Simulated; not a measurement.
**CH5FOSn (SMILES C[O][SnH2][F]): revPBE/def2-SVP (core potential)**

What is the vertical ionisation energy of CH5FOSn at revPBE/def2-SVP (core potential)? 

The results are computed with an electronic-structure code.

97 further runs of the same task are left out: 97 set aside as unsound or not needed. Runs told in other sessions of the task aren't counted.

## 1. The system as given

CH5FOSn: 9 atoms, total charge 0, spin state singlet. As SMILES, `C[O][SnH2][F]`. The shape is that of a PBE0-D4/def2-TZVP optimisation. This is one conformer, not always the lowest.

Bond lengths: C1–O2 1.409 Å, O2–Sn3 1.945 Å, Sn3–F4 1.923 Å, C1–H5 1.093 Å, C1–H6 1.099 Å, C1–H7 1.096 Å, Sn3–H8 1.701 Å, Sn3–H9 1.692 Å. Some angles: C1–O2–Sn3 120.6°, O2–Sn3–F4 105.1°, O2–C1–H5 108.0°, O2–C1–H6 112.6°, O2–C1–H7 111.9°, O2–Sn3–H8 110.5°, O2–Sn3–H9 106.7°, F4–Sn3–H8 104.5°, F4–Sn3–H9 107.3°, H5–C1–H6 107.7°.

## 2. A single-point energy at revPBE/def2-SVP (core potential)

The input, in.yaml:

```yaml
crystal:
  periodic: [false, false, false]
  atoms:
    - {symbol: C, position_ang: [0.518500, 1.372900, 0.070100]}
    - {symbol: O, position_ang: [0.868000, 0.081800, -0.373800]}
    - {symbol: Sn, position_ang: [-0.399500, -1.388400, -0.243800]}
    - {symbol: F, position_ang: [-0.697400, -1.629400, 1.640500]}
    - {symbol: H, position_ang: [1.313300, 2.060500, -0.231100]}
    - {symbol: H, position_ang: [-0.420600, 1.731700, -0.373400]}
    - {symbol: H, position_ang: [0.422100, 1.418200, 1.160900]}
    - {symbol: H, position_ang: [-1.916000, -0.924300, -0.859900]}
    - {symbol: H, position_ang: [0.399900, -2.769100, -0.806400]}
basis:
  gaussian:
    orbitals: def2-SVP
output: {orbitals: {seedname: orbitals}}
accuracy: high
hamiltonian:
  xc: {name: revPBE}
```

The run is started by

```
dft run in.yaml --threads 1 --pin off --max-ram 3480MiB --events-out events.jsonl --progress --plain --runs-dir runs
```

The program printed:

```text
Warning: RAYON_NUM_THREADS=1 ignored (pool sized by the plan → 1); use --threads N
Functional definition: revPBE
  name "revPBE"
  parameter kappa = 1.245
  parameter beta = 0.06672455060314922
  exchange = pbe_x(kappa = kappa, mu = beta*pi^2/3)
  correlation = pbe_c(beta = beta)
2253 factors; integrals over basis functions are off by at most 3.4e-9 eV
mean field evaluation 1: about -11700.0918 eV, gradient 6.4e1 eV
mean field evaluation 2: about -11625.7187 eV, gradient 1.9e2 eV
mean field evaluation 4: about -11707.7841 eV, gradient 2.1e1 eV
mean field evaluation 8: about -11708.5533 eV, gradient 4.3e-1 eV
mean field evaluation 16: about -11708.5484 eV, gradient 2.6e-5 eV
mean field -11708.54839033 eV, -430.2812170055 hartree, gradient 4.3e-8 eV, S^2 0.000000; 0 other end points of the search recorded, 0 dependent functions left out
reference -11708.54839546 eV, -430.2812171941 hartree; 25, 25 occupied and 68, 68 virtual orbitals, 2253 factors
Total energy: -11708.54839546 eV, -430.2812171941 hartree
```

Run time: 7.5 s. Hardware: 1 thread of Arm Neoverse V2, shared host; peak memory 0.26 GiB.

## 3. The doublet cation, same level

The input, run.yaml:

```yaml
crystal:
  periodic: [false, false, false]
  atoms:
    - {symbol: C, position_ang: [0.518500, 1.372900, 0.070100]}
    - {symbol: O, position_ang: [0.868000, 0.081800, -0.373800]}
    - {symbol: Sn, position_ang: [-0.399500, -1.388400, -0.243800]}
    - {symbol: F, position_ang: [-0.697400, -1.629400, 1.640500]}
    - {symbol: H, position_ang: [1.313300, 2.060500, -0.231100]}
    - {symbol: H, position_ang: [-0.420600, 1.731700, -0.373400]}
    - {symbol: H, position_ang: [0.422100, 1.418200, 1.160900]}
    - {symbol: H, position_ang: [-1.916000, -0.924300, -0.859900]}
    - {symbol: H, position_ang: [0.399900, -2.769100, -0.806400]}
basis:
  gaussian:
    orbitals: def2-SVP
total_charge: 1
magnetization:
  spin_polarized: true
  initial_magnetization: 1
hamiltonian:
  xc: {name: revPBE}
accuracy: high
output: {orbitals: {seedname: orbitals}}
```

The run is started by

```
dft run run.yaml --threads 1 --pin off --max-ram 3480MiB --events-out events.jsonl --progress --plain --runs-dir runs
```

The program printed:

```text
Warning: RAYON_NUM_THREADS=1 ignored (pool sized by the plan → 1); use --threads N
Functional definition: revPBE
  name "revPBE"
  parameter kappa = 1.245
  parameter beta = 0.06672455060314922
  exchange = pbe_x(kappa = kappa, mu = beta*pi^2/3)
  correlation = pbe_c(beta = beta)
2254 factors; integrals over basis functions are off by at most 3.4e-9 eV
mean field evaluation 1: about -11673.6653 eV, gradient 7.5e1 eV
mean field evaluation 2: about -11364.1460 eV, gradient 2.3e2 eV
mean field evaluation 4: about -11675.1776 eV, gradient 7.1e1 eV
mean field evaluation 8: about -11698.5208 eV, gradient 5.7e0 eV
mean field evaluation 16: about -11698.7433 eV, gradient 3.3e-2 eV
mean field evaluation 32: about -11696.9857 eV, gradient 1.6e1 eV
mean field evaluation 64: about -11698.5408 eV, gradient 3.3e0 eV
mean field -11698.74333331 eV, -429.9208878060 hartree, gradient 8.6e-8 eV, S^2 0.752888; 8 other end points of the search recorded, 0 dependent functions left out
reference -11698.74333837 eV, -429.9208879920 hartree; 25, 24 occupied and 68, 69 virtual orbitals, 2254 factors
Total energy: -11698.74333837 eV, -429.9208879920 hartree
```

Run time: 20 s. Hardware: 1 thread of Arm Neoverse V2, shared host; peak memory 0.34 GiB.

## 4. Summary of results

Level: revPBE/def2-SVP (core potential).

```
                                          quantity          value
                     singlet CH5FOSn: total energy  -430.28122 Eh
                      singlet CH5FOSn: HOMO energy       -6.19 eV
                      singlet CH5FOSn: LUMO energy       -1.11 eV
                    singlet CH5FOSn: HOMO–LUMO gap        5.08 eV
                      doublet cation: total energy  -429.92089 Eh
doublet cation: HOMO energy (highest over α and β)      -13.35 eV
 doublet cation: LUMO energy (lowest over α and β)      -13.14 eV
                              doublet cation: ⟨S²⟩          0.753
vertical ionisation energy (to the doublet cation)       9.805 eV
```

Removing an electron at fixed nuclei costs 9.81 eV (946 kJ/mol). The negative HOMO energy of the first species, 6.19 eV, lies 3.61 eV below that difference.
